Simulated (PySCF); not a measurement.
**C2H6GeO2 (SMILES CC(=O)[O][GeH3]): M06-L/6-31G(d) (spherical functions)**

Aim: the vertical singlet–triplet gap of C2H6GeO2 at M06-L/6-31G* (spherical functions), from 2 runs. 

Program for the calculation: PySCF 2.14.0.

## (1) The structure to begin with

C2H6GeO2: 11 atoms, total charge 0, spin state singlet. SMILES: `CC(=O)[O][GeH3]`. The shape is that of a PBE0-D4/def2-TZVP optimisation. This is one conformer, not always the lowest.

Bond lengths: C1–C2 1.497 Å, C2–O3 1.209 Å, C2–O4 1.328 Å, O4–Ge5 1.834 Å, C1–H6 1.087 Å, C1–H7 1.092 Å, C1–H8 1.092 Å, Ge5–H9 1.529 Å, Ge5–H10 1.534 Å, Ge5–H11 1.529 Å. Some angles: C1–C2–O3 124.8°, C1–C2–O4 113.2°, O3–C2–O4 122.1°, C2–O4–Ge5 112.9°, C2–C1–H6 110.0°, C2–C1–H7 109.6°, C2–C1–H8 109.6°, O4–Ge5–H9 109.1°, O4–Ge5–H10 100.1°, O4–Ge5–H11 109.1°.

## (2) A single-point energy at M06-L/6-31G(d) (spherical functions)

The input, input.xyz:

```xyz
11

C     -0.090500    -1.581400     1.218900
C     -0.290500    -0.567800     0.135400
O     -1.119200    -0.650000    -0.741100
O      0.544500     0.461500     0.221700
Ge     0.290200     1.698200    -1.108100
H     -0.791500    -2.402600     1.093700
H      0.935500    -1.952900     1.189100
H     -0.234400    -1.109000     2.192400
H     -1.116600     2.283800    -0.984700
H      1.370900     2.720600    -0.735600
H      0.566700     1.042700    -2.461200
```

The input, run.py:

```python
from pyscf import gto, dft

mol = gto.M(
    atom='input.xyz',
    verbose=3,
    basis='6-31g*',
    spin=0,
    max_memory=1860,
)

mf = dft.RKS(mol, xc='m06-l')
mf.grids.level = 5
mf.conv_tol = 1e-10
mf.kernel()
if not mf.converged:
    mf = mf.newton().run(mf.mo_coeff, mf.mo_occ)

e_tot = mf.e_tot
print('E = %.10f Eh' % e_tot)
```

Launch:

```console
$ OMP_NUM_THREADS=1 python run.py
```

What it wrote:

```text
converged SCF energy = -2306.93002235685
E = -2306.9300223569 Eh
```

Run time: 71 s. Hardware: 1 thread of Arm Neoverse V1, shared host; peak memory 0.54 GiB.

## (3) The triplet

The input, run.py:

```python
from pyscf import gto, dft

mol = gto.Mole()
mol.atom = '''
C     -0.171020    -2.988413     2.303387
C     -0.548965    -1.072986     0.255869
O     -2.114981    -1.228322    -1.400476
O      1.028956     0.872109     0.418952
Ge     0.548399     3.209133    -2.094006
H     -1.495718    -4.540256     2.066793
H      1.767839    -3.690446     2.247073
H     -0.442952    -2.095706     4.143036
H     -2.110068     4.315757    -1.860813
H      2.590626     5.141189    -1.390083
H      1.070908     1.970417    -4.650994
'''
mol.max_memory = 1860
mol.spin = 2
mol.charge = 0
mol.basis = '6-31g*'
mol.verbose = 3
mol.unit = 'bohr'
mol.build()

mf = dft.UKS(mol, xc='m06-l')
mf.grids.level = 5
mf.conv_tol = 1e-10
mf.kernel()
if not mf.converged:
    mf = mf.newton().run(mf.mo_coeff, mf.mo_occ)

e_final = mf.e_tot
print('E = %.10f Eh' % e_final)
```

Launch:

```console
$ OMP_NUM_THREADS=1 python run.py
```

What it wrote:

```text
WARN: HOMO -0.0840060328090786 >= LUMO -0.345878772682071

WARN: HOMO -0.0133451884500362 >= LUMO -0.196169560017306

WARN: HOMO -0.0258874026956893 >= LUMO -0.207979882583817

WARN: HOMO -0.0444008714636031 >= LUMO -0.244871496725019

WARN: HOMO -0.0192134110356942 >= LUMO -0.232568868591542

WARN: HOMO -0.0318198325855259 >= LUMO -0.221665556102438

WARN: HOMO -0.0351077217559892 >= LUMO -0.221803572943195

WARN: HOMO -0.0353677160808639 >= LUMO -0.221071213459133

WARN: HOMO -0.036673764823139 >= LUMO -0.221908237549212

WARN: HOMO -0.0370885980336215 >= LUMO -0.222687466405853

WARN: HOMO -0.0373662553815426 >= LUMO -0.223095163480356

WARN: HOMO -0.0372877764387032 >= LUMO -0.223025862730885

WARN: HOMO -0.037278246166637 >= LUMO -0.223023975870483

WARN: HOMO -0.0372806282354903 >= LUMO -0.22302706967161

WARN: HOMO -0.0372784146684029 >= LUMO -0.223025270014971

WARN: HOMO -0.0372790860648857 >= LUMO -0.223025646165847

WARN: HOMO -0.0372787466508027 >= LUMO -0.223025322979096

converged SCF energy = -2306.72508638547  <S^2> = 2.0061651  2S+1 = 3.0041072
E = -2306.7250863855 Eh
```

Wall time 3.1 min (1 thread of Arm Neoverse V1, shared host); peak memory 0.57 GiB.

## (4) Results

At M06-L/6-31G* (spherical functions):

| quantity | value |
| --- | --- |
| singlet: total energy | -2306.93002 Eh |
| singlet: dipole moment | 1.43 D |
| singlet: HOMO energy | -6.36 eV |
| singlet: LUMO energy | -0.23 eV |
| singlet: HOMO–LUMO gap | 6.13 eV |
| triplet: total energy | -2306.72509 Eh |
| triplet: dipole moment | 0.90 D |
| triplet: HOMO energy (highest over α and β) | -1.01 eV |
| triplet: ⟨S²⟩ | 2.006 |
| vertical energy of the triplet above the singlet | 5.577 eV |

At this shape the triplet lies 5.58 eV (129 kcal/mol) above the singlet. Mulliken charges (singlet) run from -0.65 on C1 to +0.73 on C2.
